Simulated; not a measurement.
# BeGeP2: a single-point run

Aim: a sound single-point run of BeGeP2. The structure is shown as the input types it. The cell is built on a prototype (ordering on zincblende) and needn't be the phase found in nature.

Method: density functional or hybrid calculation with the settings of its input, plane waves (as first typed).

4 further runs of the same task are left out: 2 for a known fault of the program, 2 that didn't finish.

### 1 Starting point

It takes space group P-4m2 (No. 115, tetragonal). The conventional cell has a = 3.679 Å, b = 3.679 Å, c = 5.161 Å, α = 90.00°, β = 90.00°, γ = 90.00°. Around Be (site symmetry -4m2) lie 4 P at 2.17 Å. P (site symmetry 2mm) has 2 Be at 2.17 Å and 2 Ge at 2.33 Å as nearest neighbours. Ge (site symmetry -4m2) is surrounded by 4 P at 2.33 Å.

Structure file:

```
CELL_PARAMETERS angstrom
3.67927 0.00000 0.00000
0.00000 3.67927 0.00000
0.00000 0.00000 5.16136
ATOMIC_POSITIONS crystal
Be 0.00000 0.00000 0.00000
P 0.00000 0.50000 0.22363
Ge 0.50000 0.50000 0.50000
P 0.50000 0.00000 0.77637
```

### 2 The run

The input, input.yaml:

```yaml
crystal:
  lattice:
    - [3.6792674419, 0.0, 0.0]
    - [0.0, 3.6792674419, 0.0]
    - [0.0, 0.0, 5.1613601595]
  atoms:
    - { symbol: Be, position: [0.0, 0.0, 0.0] }
    - { symbol: P, position: [0.0, 0.5, 0.2236295729] }
    - { symbol: Ge, position: [0.5, 0.5, 0.5] }
    - { symbol: P, position: [0.5, 0.0, 0.7763704271] }
kpoints:
  mp_grid: { grid: [6, 6, 4] }
hamiltonian:
  xc: pbe
scf:
  occupations: { method: fixed }
  n_extra_bands: 5
  max_iter: 82
output:
  forces: true
  stress: true
  eigenvalues: true
basis:
  ecutrho_ratio: 2
```

The run is started by

```console
dft run input.yaml --threads 4 --pin off --max-ram 3686MiB --backend cpu --events-out ev --progress --plain --runs-dir out
```

What happens when this is run?

This run ends as converged, with warnings (cutoff below recommended). Its log warns: «basis.ecutrho_ratio = 2 (ecutrho = 840 eV) is below the records' recommended 1680 eV»

In the input, basis.ecutrho_ratio is 2. The grid or cutoff for the density and potential is too coarse for the wavefunction basis: a density holds Fourier components up to twice the waves' wavevector.

Run again and compare: delete basis.ecutrho_ratio (the default then holds).

Run times: of two timed runs behind this (inputs of 4 atoms), the shorter took 1.3 s of wall time and the longer 1.5 s, on 4 threads of Arm Neoverse V1. Among them: PBE single point, 1.5 s. The hosts were shared, so the times are rough. The program was a development build.
